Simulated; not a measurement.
From input file to script: C3H6F2Si, SMILES C=C[Si](C)(F)F.

```yaml
crystal:
  periodic: [false, false, false]
  atoms:
    - { symbol: C, position_ang: [-2.06, -0.5502, 0.0163] }
    - { symbol: C, position_ang: [-0.9862, -0.4505, -0.7211] }
    - { symbol: Si, position_ang: [0.4252, 0.6555, -0.4529] }
    - { symbol: C, position_ang: [1.7476, -0.0185, 0.7605] }
    - { symbol: F, position_ang: [-0.0799, 2.0541, 0.0881] }
    - { symbol: F, position_ang: [1.1864, 0.891, -1.8505] }
    - { symbol: H, position_ang: [-2.8769, -1.1938, -0.259] }
    - { symbol: H, position_ang: [-2.2415, 0.1512, 0.8606] }
    - { symbol: H, position_ang: [-0.8585, -1.0774, -1.5401] }
    - { symbol: H, position_ang: [2.0765, -0.9879, 0.4478] }
    - { symbol: H, position_ang: [1.2061, -0.1887, 1.7667] }
    - { symbol: H, position_ang: [2.5382, 0.6601, 0.9176] }
basis:
  gaussian: { orbitals: def2-SVP }
hamiltonian:
  xc: hf
```

Launched from the shell:
```console
$ dft run input.yaml --threads 1 --pin off --max-ram 4096MiB --backend cpu --events-out ev --progress --plain --runs-dir out
Engine: dft, x86_64-unknown-linux-gnu
Functional definition: HF
  exchange = exact_x
  correlation = 0
1528 factors; their error is unknown
mean field evaluation 1: about -16450.4185 eV, gradient 4.0e1 eV
mean field evaluation 2: about -16453.3358 eV, gradient 1.9e1 eV
mean field evaluation 4: about -16453.9610 eV, gradient 9.3e-1 eV
mean field evaluation 8: about -16454.3828 eV, gradient 3.7e-1 eV
mean field -16454.38310249 eV, -604.6874258350 hartree, gradient 1.6e-5 eV, S^2 0.000000; 0 other end points of the search recorded, 0 dependent functions left out
reference -16454.38310249 eV, -604.6874258350 hartree; 28, 28 occupied and 90, 90 virtual orbitals, 1528 factors
Total energy: -16454.38310249 eV, -604.6874258350 hartree
```

Script `deck_c3h6f2si.py`:
```python
import dft as az

deck = {
    "crystal": {
        "periodic": [False, False, False],
        "atoms": [
            {"symbol": "C", "position_ang": [-2.06, -0.5502, 0.0163]},
            {"symbol": "C", "position_ang": [-0.9862, -0.4505, -0.7211]},
            {"symbol": "Si", "position_ang": [0.4252, 0.6555, -0.4529]},
            {"symbol": "C", "position_ang": [1.7476, -0.0185, 0.7605]},
            {"symbol": "F", "position_ang": [-0.0799, 2.0541, 0.0881]},
            {"symbol": "F", "position_ang": [1.1864, 0.891, -1.8505]},
            {"symbol": "H", "position_ang": [-2.8769, -1.1938, -0.259]},
            {"symbol": "H", "position_ang": [-2.2415, 0.1512, 0.8606]},
            {"symbol": "H", "position_ang": [-0.8585, -1.0774, -1.5401]},
            {"symbol": "H", "position_ang": [2.0765, -0.9879, 0.4478]},
            {"symbol": "H", "position_ang": [1.2061, -0.1887, 1.7667]},
            {"symbol": "H", "position_ang": [2.5382, 0.6601, 0.9176]},
        ],
    },
    "basis": {"gaussian": {"orbitals": "def2-SVP"}},
    "hamiltonian": {"xc": "hf"},
}
session = az.Session.from_dict(deck)
rep = session.plan(threads=1).execute().report

print(f"E = {rep['free_energy_ev']:.6f} eV = {rep['free_energy_ev'] / 27.211386246:.7f} Ha")
print("converged:", rep["converged"], " doubts:", rep["published_state_doubts"] or "none")
symbols = ["C", "C", "Si", "C", "F", "F", "H", "H", "H", "H", "H", "H"]
field = rep["mean_field"]
print("<S^2> =", round(abs(field["state"]["spin_squared"]), 4), " all-electron relativity setting:", field["relativity"])
print("passes:", field["passes"])
if "symmetry" in field:
    print("occupied orbitals by irrep:", field["symmetry"]["occupied"])
```

Running `python deck_c3h6f2si.py` prints:
```text
E = -16454.383102 eV = -604.6874258 Ha
converged: True  doubts: none
<S^2> = 0.0  all-electron relativity setting: none
passes: {'evaluations': 12, 'products': 17}
occupied orbitals by irrep: [{'A': 28}, {'A': 28}]
```

Notes:
- Total energies depend on the basis set; only differences at equal settings carry meaning.
- The geometry is a force-field or estimated start, not a minimum of this method, and the basis set is short of its limit.
- Hardware and time: 1 s on 1 thread of Intel(R) Xeon(R) 6975P-C (Granite Rapids), with other jobs on the host, peak memory 0.27 GiB.

(Lines on the test bed's own set-up are left out of the output.)
